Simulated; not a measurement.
# Tl2Pb: from a guess to a relaxed structure, part 2 of 2

Where does this trial cell of Tl2Pb go when cell and atoms are let free?

DFT PBE, scalar-relativistic, plane waves, PAW. Earlier steps stand in the parts before.

### 4 Relaxation repeated from the relaxed cell

input.yaml reads:

```yaml
crystal:
  lattice:
    - [0.0, 3.7946742932, 3.7946742932]
    - [3.7946742932, 0.0, 3.7946742932]
    - [3.7946742932, 3.7946742932, 0.0]
  atoms:
    - { symbol: Tl, position: [0.25, 0.25, 0.25] }
    - { symbol: Tl, position: [0.75, 0.75, 0.75] }
    - { symbol: Pb, position: [0.0, 0.0, 0.0] }
basis:
  ecutwfc: 420
kpoints:
  mp_grid: { grid: [10, 10, 10] }
hamiltonian:
  xc: pbe
scf:
  occupations: { method: gaussian, width: 0.1 }
output:
  forces: true
  stress: true
  eigenvalues: true
relax:
  adjacent_minimum: "off"
  f_tol: 0.01
  max_steps: 80
  cell: { stress_tol: 0.05 }
```

The run is started by

```bash
$ dft run input.yaml --threads 1 --pin off --max-ram 2048MiB --backend cpu --events-out ev --progress --plain --runs-dir out
```

Output (excerpt; [...] marks lines left out):

```text
Warning: RAYON_NUM_THREADS=1 ignored (pool sized by the plan → 1); use --threads N
[...]
Pseudopotentials: kind: paw
Pseudopotential: Tl, paw, valence charge 13, recommended cutoff 420 eV (normal), Tl.paw
Pseudopotential: Pb, paw, valence charge 14, recommended cutoff 420 eV (normal), Pb.paw
Functional definition: PBE
[...]
Crystal: 3 atoms, lattice volume = 109.283 Å³
[...]
[... band rows left out ...]
[...]
--- Relaxed structure (1 steps of the walk, 1 accepted, 1 SCFs on fresh bases) ---
  F+E_penalty+E_count = -34794.37242595 eV   max|allowed force component| = 1.542e-17 eV/Å   (the final SCF, on the basis selected at the relaxed cell)
  cell:  # Å, volume = 109.2832 Å³
    - [0.0, 3.7946742932, 3.7946742932]
    - [3.7946742932, 0.0, 3.7946742932]
    - [3.7946742932, 3.7946742932, 0.0]
  atoms:
    - { symbol: Tl, position: [0.25, 0.25, 0.25] }
    - { symbol: Tl, position: [0.75, 0.75, 0.75] }
    - { symbol: Pb, position: [0.0, 0.0, 0.0] }
```

Run time: 12 s. Hardware: 1 thread of Arm Neoverse V2, shared host; peak memory 0.42 GiB.

Step by step:

```csv
step,E - E(step 1) (eV/cell),largest force component (eV/Å),pressure (GPa),volume (Å³)
1,0.0000,0.0000,0.00,109.28
2,0.0000,0.0000,0.00,109.28
```

Step 1 is the start. Step 2 repeats the geometry before it on a plane-wave basis chosen anew for that cell, so its energy need not be comparable with the rows above.

Lengths and angles in the start's conventional setting:

|  | before | after | change |
| --- | --- | --- | --- |
| a (Å) | 7.589 | 7.589 | 0.0 % |
| b (Å) | 7.589 | 7.589 | 0.0 % |
| c (Å) | 7.589 | 7.589 | 0.0 % |
| volume (Å³/atom) | 36.43 | 36.43 | 0.0 % |
| shortest distance (Å) | 3.286 | 3.286 | 0.0 % |
| space group (0.01 Å) | Fm-3m | Fm-3m | same |

Forces and stress were held to the start's 48 operations: a distortion of lower symmetry was not tested.

### 5 Changing settings: accuracy low, ecutwfc left out

Edit input.yaml of step 4 so:

```diff
@@ -9,4 +9,2 @@
     - { symbol: Pb, position: [0.0, 0.0, 0.0] }
-basis:
-  ecutwfc: 420
 kpoints:
@@ -19,8 +17,4 @@
   forces: true
+  eigenvalues: true
   stress: true
-  eigenvalues: true
-relax:
-  adjacent_minimum: "off"
-  f_tol: 0.01
-  max_steps: 80
-  cell: { stress_tol: 0.05 }
+accuracy: low
```

The run is started by

```bash
$ dft run input.yaml --threads 1 --pin off --max-ram 2048MiB --backend cpu --events-out ev --progress --plain --runs-dir out
```

Output (excerpt; [...] marks lines left out):

```text
Warning: RAYON_NUM_THREADS=1 ignored (pool sized by the plan → 1); use --threads N
[...]
[... 4 set-up lines as earlier in the session ...]
[...]
Crystal: 3 atoms, lattice volume = 109.283 Å³
[...]
Fermi energy:    7.672768 eV
[...]
--- Forces (eV/Å), atoms counted from 1 ---
  atom   1  Tl     0.00000000     0.00000000    -0.00000000
  atom   2  Tl     0.00000000    -0.00000000     0.00000000
  atom   3  Pb    -0.00000000     0.00000000    -0.00000000
[...]
--- Stress (GPa, compression-positive) ---
       -0.002002      -0.000000       0.000000
       -0.000000      -0.002002      -0.000000
        0.000000       0.000000      -0.002002
  P = ⅓ Tr σ = -0.0020 GPa (-0.020 kbar)
--- Band table (eV; the first three rows and the last of 47) ---
[... band rows left out ...]
[...]
```

Run time: 5.1 s. Hardware: 1 thread of Arm Neoverse V2, shared host; peak memory 0.4 GiB.

```csv
run,ending,energy change,pressure (GPa),gap (eV),force (eV/Å),cycles,time
step 4,converged,0,0.0,0.00,0.00,-,12 s
variant,converged,0.0 meV/atom,0.0,0.00,0.00,7,5.1 s
```

The changed keys (accuracy and ecutwfc) make no visible difference here (energy 0.0 meV/atom).

### 6 Outcome

This closing draws on all 2 parts. Changes of volume or cell count from the first structure of part 1.

| quantity | value |
| --- | --- |
| symmetry at the end (tolerance 0.05 Å) | space group Fm-3m (No. 225) |
| conventional cell | a = 7.589 Å, b = 7.589 Å, c = 7.589 Å, α = 90.00°, β = 90.00°, γ = 90.00° |
| volume | 36.43 Å³/atom |
| energy over the elements | +0.11 eV/atom |
| gap on the mesh | none (metal) |

The space group Fm-3m (No. 225) is kept, and the volume per atom shrinks by 6.1 % from the first guess. With a positive formation energy it can't be a ground state. No finished test with a distortion of lower symmetry is shown, so the end may be a saddle point. Spin-orbit coupling is left out for Pb, Tl.
